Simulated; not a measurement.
Born–Oppenheimer molecular dynamics of a periodic cell of 16 atoms, MgH3Cl2O10 (host MgH4Cl2O10, host structure C2/m, one H atom removed), cell charge -1. It starts from an unrelaxed structure (largest force component 3.50 eV/Å).

Method: DFT PBE, scalar-relativistic, plane waves, PAW. Settings: accuracy low, cutoff 420 eV, k mesh 2x2x2, fermi-dirac smearing 0.05 eV, no spin polarisation.

- ensemble: NVT, Langevin thermostat
- time step: 0.5 fs
- steps asked: 300
- set temperature: 500 K
- friction: 0.02 /fs
- seed: 783624

Frames 0.5 fs apart, positions in Å, forces in eV/Å.

Velocities at 65.0 fs (Å/ps):

```
Mg -3.78 2.43 6.11
H -31.34 -36.33 27.25
H -3.72 9.62 20.42
H -10.74 -13.79 9.63
Cl -0.07 1.04 6.56
Cl -0.59 3.53 -4.30
O 5.34 2.88 2.13
O 4.20 2.53 7.18
O -4.98 0.98 -4.51
O -3.88 0.32 14.60
O -2.71 -9.07 -5.36
O -1.33 -5.66 0.99
O -4.85 12.76 -2.46
O -2.21 5.17 -0.79
O -1.98 -1.57 11.80
O -3.14 0.53 -3.85
```

```xyz
16
Lattice="7.3378 -2.6615 0.0000 7.3378 2.6615 0.0000 -1.7323 0.0000 5.2694" Properties=species:S:1:pos:R:3:forces:R:3 time_fs=65.0 energy_less_start_eV=-2.241 T=579
Mg -0.622 0.040 2.801 0.78 -0.35 -1.62
H 1.307 0.277 1.022 0.28 -0.03 -2.45
H 11.283 0.709 2.927 -0.02 0.97 0.12
H 11.508 -0.750 2.856 0.89 0.71 0.68
Cl 7.600 -0.043 4.625 -1.40 0.83 -1.28
Cl 5.166 -0.010 1.001 3.87 2.16 -0.92
O 11.960 0.083 3.212 -1.14 -1.88 -0.69
O 1.126 0.254 1.921 -1.34 -0.60 3.49
O 3.139 -0.246 4.910 -0.68 -0.32 -1.91
O 9.439 -0.059 0.789 0.35 0.05 -0.64
O 6.768 -1.268 4.201 1.37 1.75 1.25
O 6.227 -0.972 1.383 -1.02 -0.20 0.74
O 5.822 1.338 1.121 -0.18 -0.43 0.04
O 6.724 1.142 4.210 0.59 -1.06 0.46
O 3.968 0.065 1.752 -1.73 -0.90 2.06
O 8.855 0.086 3.905 -0.62 -0.71 0.66
16
Lattice="7.3378 -2.6615 0.0000 7.3378 2.6615 0.0000 -1.7323 0.0000 5.2694" Properties=species:S:1:pos:R:3:forces:R:3 time_fs=65.5 energy_less_start_eV=-2.205 T=550
Mg -0.624 0.041 2.804 0.79 -0.37 -1.65
H 1.290 0.259 1.032 0.38 -0.07 -3.13
H 11.281 0.715 2.937 0.10 0.82 0.15
H 11.504 -0.756 2.862 0.99 0.97 0.74
Cl 7.600 -0.042 4.628 -1.47 0.76 -1.23
Cl 5.165 -0.008 1.000 3.72 2.12 -0.71
O 11.962 0.085 3.213 -1.37 -2.00 -0.78
O 1.127 0.256 1.925 -1.44 -0.55 4.15
O 3.137 -0.246 4.908 -0.67 -0.29 -1.81
O 9.437 -0.059 0.797 0.33 0.05 -0.88
O 6.767 -1.273 4.199 1.43 1.94 1.39
O 6.227 -0.975 1.383 -1.07 -0.06 0.65
O 5.819 1.345 1.119 -0.21 -0.58 0.00
O 6.723 1.145 4.209 0.62 -1.16 0.53
O 3.967 0.064 1.758 -1.51 -0.89 1.87
O 8.853 0.086 3.903 -0.62 -0.71 0.72
16
Lattice="7.3378 -2.6615 0.0000 7.3378 2.6615 0.0000 -1.7323 0.0000 5.2694" Properties=species:S:1:pos:R:3:forces:R:3 time_fs=66.0 energy_less_start_eV=-2.197 T=564
Mg -0.626 0.042 2.807 0.80 -0.39 -1.69
H 1.275 0.241 1.034 0.35 -0.13 -3.17
H 11.278 0.723 2.949 0.26 0.61 0.19
H 11.502 -0.762 2.870 1.05 1.16 0.76
Cl 7.601 -0.041 4.630 -1.55 0.68 -1.15
Cl 5.165 -0.006 0.998 3.56 2.07 -0.54
O 11.964 0.086 3.214 -1.60 -1.99 -0.84
O 1.129 0.257 1.930 -1.41 -0.49 4.16
O 3.134 -0.246 4.905 -0.64 -0.25 -1.69
O 9.435 -0.059 0.804 0.31 0.06 -1.13
O 6.766 -1.277 4.197 1.48 2.12 1.51
O 6.226 -0.978 1.384 -1.12 0.09 0.56
O 5.816 1.351 1.118 -0.22 -0.72 -0.03
O 6.723 1.148 4.209 0.64 -1.24 0.60
O 3.966 0.064 1.764 -1.30 -0.88 1.69
O 8.851 0.087 3.902 -0.61 -0.70 0.76
16
Lattice="7.3378 -2.6615 0.0000 7.3378 2.6615 0.0000 -1.7323 0.0000 5.2694" Properties=species:S:1:pos:R:3:forces:R:3 time_fs=66.5 energy_less_start_eV=-2.212 T=596
Mg -0.628 0.043 2.810 0.80 -0.41 -1.72
H 1.262 0.224 1.030 0.23 -0.17 -2.67
H 11.274 0.734 2.959 0.48 0.34 0.25
H 11.500 -0.765 2.880 1.05 1.26 0.73
Cl 7.601 -0.040 4.633 -1.63 0.58 -1.04
Cl 5.165 -0.005 0.996 3.37 2.02 -0.38
O 11.966 0.087 3.214 -1.84 -1.82 -0.87
O 1.130 0.258 1.936 -1.29 -0.45 3.64
O 3.131 -0.246 4.901 -0.60 -0.22 -1.54
O 9.434 -0.059 0.811 0.29 0.07 -1.36
O 6.764 -1.282 4.195 1.54 2.29 1.63
O 6.225 -0.981 1.385 -1.17 0.24 0.46
O 5.812 1.357 1.116 -0.23 -0.85 -0.06
O 6.722 1.150 4.208 0.65 -1.31 0.66
O 3.965 0.063 1.769 -1.08 -0.87 1.50
O 8.849 0.087 3.901 -0.57 -0.70 0.78
16
Lattice="7.3378 -2.6615 0.0000 7.3378 2.6615 0.0000 -1.7323 0.0000 5.2694" Properties=species:S:1:pos:R:3:forces:R:3 time_fs=67.0 energy_less_start_eV=-2.242 T=612
Mg -0.630 0.044 2.813 0.80 -0.44 -1.76
H 1.250 0.207 1.020 0.08 -0.17 -1.71
H 11.271 0.746 2.970 0.73 0.04 0.31
H 11.501 -0.764 2.892 0.97 1.22 0.66
Cl 7.600 -0.038 4.635 -1.68 0.48 -0.92
Cl 5.165 -0.004 0.994 3.18 1.96 -0.23
O 11.968 0.088 3.214 -2.02 -1.48 -0.86
O 1.131 0.259 1.941 -1.12 -0.45 2.66
O 3.127 -0.245 4.898 -0.55 -0.19 -1.39
O 9.432 -0.059 0.818 0.27 0.08 -1.60
O 6.763 -1.285 4.193 1.58 2.45 1.73
O 6.224 -0.985 1.386 -1.22 0.39 0.36
O 5.809 1.364 1.115 -0.24 -0.99 -0.10
O 6.722 1.152 4.207 0.65 -1.37 0.71
O 3.963 0.061 1.775 -0.87 -0.86 1.32
O 8.848 0.088 3.901 -0.55 -0.69 0.80
16
Lattice="7.3378 -2.6615 0.0000 7.3378 2.6615 0.0000 -1.7323 0.0000 5.2694" Properties=species:S:1:pos:R:3:forces:R:3 time_fs=67.5 energy_less_start_eV=-2.266 T=614
Mg -0.632 0.044 2.816 0.80 -0.45 -1.79
H 1.240 0.190 1.005 -0.08 -0.11 -0.52
H 11.269 0.759 2.982 0.96 -0.25 0.36
H 11.503 -0.760 2.904 0.85 1.09 0.56
Cl 7.599 -0.037 4.637 -1.68 0.39 -0.81
Cl 5.165 -0.002 0.991 2.94 1.89 -0.09
O 11.970 0.088 3.214 -2.14 -1.07 -0.80
O 1.132 0.260 1.948 -0.96 -0.51 1.46
O 3.123 -0.244 4.893 -0.49 -0.15 -1.21
O 9.430 -0.059 0.824 0.24 0.10 -1.80
O 6.762 -1.288 4.192 1.60 2.57 1.83
O 6.224 -0.988 1.388 -1.25 0.53 0.26
O 5.805 1.371 1.113 -0.25 -1.12 -0.13
O 6.721 1.153 4.206 0.64 -1.40 0.75
O 3.962 0.059 1.782 -0.64 -0.84 1.12
O 8.846 0.089 3.901 -0.54 -0.69 0.82
16
Lattice="7.3378 -2.6615 0.0000 7.3378 2.6615 0.0000 -1.7323 0.0000 5.2694" Properties=species:S:1:pos:R:3:forces:R:3 time_fs=68.0 energy_less_start_eV=-2.266 T=589
Mg -0.633 0.045 2.819 0.79 -0.47 -1.81
H 1.231 0.172 0.990 -0.19 -0.02 0.53
H 11.268 0.771 2.994 1.13 -0.48 0.38
H 11.506 -0.756 2.915 0.70 0.92 0.45
Cl 7.598 -0.035 4.639 -1.66 0.30 -0.71
Cl 5.166 0.000 0.989 2.66 1.82 0.06
O 11.972 0.089 3.214 -2.18 -0.66 -0.72
O 1.133 0.260 1.954 -0.83 -0.59 0.38
O 3.119 -0.243 4.889 -0.43 -0.11 -1.03
O 9.429 -0.058 0.830 0.21 0.11 -1.99
O 6.761 -1.290 4.190 1.62 2.68 1.90
O 6.223 -0.991 1.389 -1.27 0.66 0.16
O 5.801 1.377 1.111 -0.25 -1.24 -0.16
O 6.721 1.154 4.205 0.62 -1.41 0.79
O 3.961 0.057 1.788 -0.39 -0.82 0.91
O 8.844 0.090 3.901 -0.53 -0.68 0.84
16
Lattice="7.3378 -2.6615 0.0000 7.3378 2.6615 0.0000 -1.7323 0.0000 5.2694" Properties=species:S:1:pos:R:3:forces:R:3 time_fs=68.5 energy_less_start_eV=-2.251 T=606
Mg -0.635 0.046 2.821 0.79 -0.48 -1.83
H 1.220 0.154 0.979 -0.24 0.08 1.34
H 11.270 0.783 3.006 1.24 -0.67 0.38
H 11.511 -0.749 2.928 0.48 0.63 0.31
Cl 7.597 -0.033 4.641 -1.64 0.23 -0.60
Cl 5.167 0.002 0.987 2.36 1.75 0.21
O 11.973 0.089 3.214 -2.07 -0.18 -0.57
O 1.133 0.261 1.961 -0.76 -0.68 -0.45
O 3.115 -0.242 4.885 -0.37 -0.07 -0.86
O 9.426 -0.057 0.836 0.20 0.12 -2.17
O 6.761 -1.292 4.190 1.62 2.77 1.97
O 6.221 -0.993 1.390 -1.28 0.78 0.06
O 5.797 1.384 1.110 -0.25 -1.35 -0.19
O 6.721 1.156 4.204 0.60 -1.43 0.83
O 3.959 0.054 1.794 -0.15 -0.81 0.71
O 8.842 0.091 3.902 -0.52 -0.68 0.86
16
Lattice="7.3378 -2.6615 0.0000 7.3378 2.6615 0.0000 -1.7323 0.0000 5.2694" Properties=species:S:1:pos:R:3:forces:R:3 time_fs=69.0 energy_less_start_eV=-2.230 T=588
Mg -0.636 0.047 2.824 0.78 -0.49 -1.83
H 1.208 0.136 0.972 -0.25 0.18 1.90
H 11.276 0.794 3.019 1.25 -0.76 0.34
H 11.518 -0.741 2.942 0.18 0.22 0.13
Cl 7.596 -0.031 4.643 -1.62 0.15 -0.49
Cl 5.168 0.004 0.984 2.03 1.67 0.35
O 11.974 0.089 3.213 -1.79 0.33 -0.36
O 1.134 0.261 1.967 -0.74 -0.78 -1.03
O 3.111 -0.240 4.880 -0.29 -0.03 -0.69
O 9.423 -0.057 0.842 0.18 0.14 -2.34
O 6.761 -1.294 4.189 1.62 2.84 2.02
O 6.220 -0.996 1.391 -1.27 0.89 -0.03
O 5.794 1.390 1.108 -0.25 -1.45 -0.22
O 6.721 1.157 4.203 0.58 -1.45 0.86
O 3.957 0.051 1.800 0.11 -0.78 0.50
O 8.840 0.091 3.902 -0.51 -0.67 0.88
16
Lattice="7.3378 -2.6615 0.0000 7.3378 2.6615 0.0000 -1.7323 0.0000 5.2694" Properties=species:S:1:pos:R:3:forces:R:3 time_fs=69.5 energy_less_start_eV=-2.210 T=557
Mg -0.637 0.048 2.826 0.78 -0.50 -1.82
H 1.194 0.118 0.970 -0.23 0.26 2.23
H 11.286 0.802 3.033 1.15 -0.76 0.28
H 11.527 -0.732 2.957 -0.17 -0.30 -0.06
Cl 7.595 -0.029 4.644 -1.58 0.06 -0.39
Cl 5.170 0.006 0.982 1.69 1.58 0.49
O 11.976 0.090 3.212 -1.35 0.85 -0.12
O 1.134 0.262 1.974 -0.75 -0.86 -1.39
O 3.106 -0.239 4.876 -0.22 0.01 -0.52
O 9.421 -0.056 0.848 0.17 0.15 -2.49
O 6.762 -1.294 4.189 1.61 2.90 2.06
O 6.218 -0.999 1.392 -1.25 0.99 -0.12
O 5.792 1.396 1.107 -0.24 -1.53 -0.24
O 6.721 1.158 4.202 0.55 -1.45 0.89
O 3.956 0.049 1.805 0.35 -0.75 0.30
O 8.839 0.091 3.903 -0.50 -0.66 0.90
16
Lattice="7.3378 -2.6615 0.0000 7.3378 2.6615 0.0000 -1.7323 0.0000 5.2694" Properties=species:S:1:pos:R:3:forces:R:3 time_fs=70.0 energy_less_start_eV=-2.196 T=530
Mg -0.637 0.050 2.827 0.78 -0.50 -1.80
H 1.181 0.100 0.974 -0.18 0.32 2.33
H 11.297 0.808 3.047 0.98 -0.68 0.21
H 11.535 -0.723 2.971 -0.54 -0.85 -0.25
Cl 7.593 -0.028 4.646 -1.56 -0.01 -0.30
Cl 5.172 0.008 0.980 1.36 1.48 0.60
O 11.977 0.090 3.212 -0.83 1.31 0.13
O 1.134 0.263 1.979 -0.78 -0.92 -1.52
O 3.102 -0.237 4.872 -0.13 0.04 -0.37
O 9.418 -0.056 0.853 0.16 0.17 -2.63
O 6.763 -1.294 4.189 1.59 2.94 2.10
O 6.215 -1.002 1.394 -1.23 1.08 -0.20
O 5.789 1.401 1.105 -0.22 -1.60 -0.27
O 6.721 1.159 4.201 0.52 -1.44 0.91
O 3.955 0.046 1.810 0.56 -0.71 0.13
O 8.837 0.091 3.904 -0.49 -0.65 0.92
16
Lattice="7.3378 -2.6615 0.0000 7.3378 2.6615 0.0000 -1.7323 0.0000 5.2694" Properties=species:S:1:pos:R:3:forces:R:3 time_fs=70.5 energy_less_start_eV=-2.193 T=531
Mg -0.638 0.051 2.829 0.78 -0.51 -1.77
H 1.170 0.085 0.984 -0.13 0.35 2.21
H 11.312 0.813 3.061 0.72 -0.49 0.13
H 11.541 -0.715 2.983 -0.86 -1.33 -0.39
Cl 7.593 -0.026 4.648 -1.53 -0.07 -0.23
Cl 5.173 0.011 0.977 1.03 1.38 0.71
O 11.978 0.091 3.212 -0.25 1.61 0.36
O 1.133 0.263 1.984 -0.83 -0.94 -1.43
O 3.097 -0.236 4.868 -0.05 0.08 -0.21
O 9.415 -0.055 0.858 0.16 0.18 -2.74
O 6.764 -1.294 4.189 1.57 2.95 2.12
O 6.212 -1.005 1.395 -1.20 1.16 -0.28
O 5.786 1.407 1.103 -0.19 -1.66 -0.29
O 6.722 1.159 4.200 0.49 -1.41 0.92
O 3.954 0.043 1.815 0.76 -0.67 -0.04
O 8.836 0.092 3.904 -0.47 -0.64 0.94
```

Of the whole run (150 fs, mean temperature of the second half 439 K): The mean temperature of the second half is 12 % below the set value. A run of 0.15 ps of so small a system gives no equilibrium averages. Limits of this set-up: coarse k mesh, low accuracy level, charged cell in a uniform background, uncorrected.

Time of the run: 13 min on 1 thread of AMD EPYC 7R13 Processor (Zen 3) (shared host), peak memory 0.59 GiB.
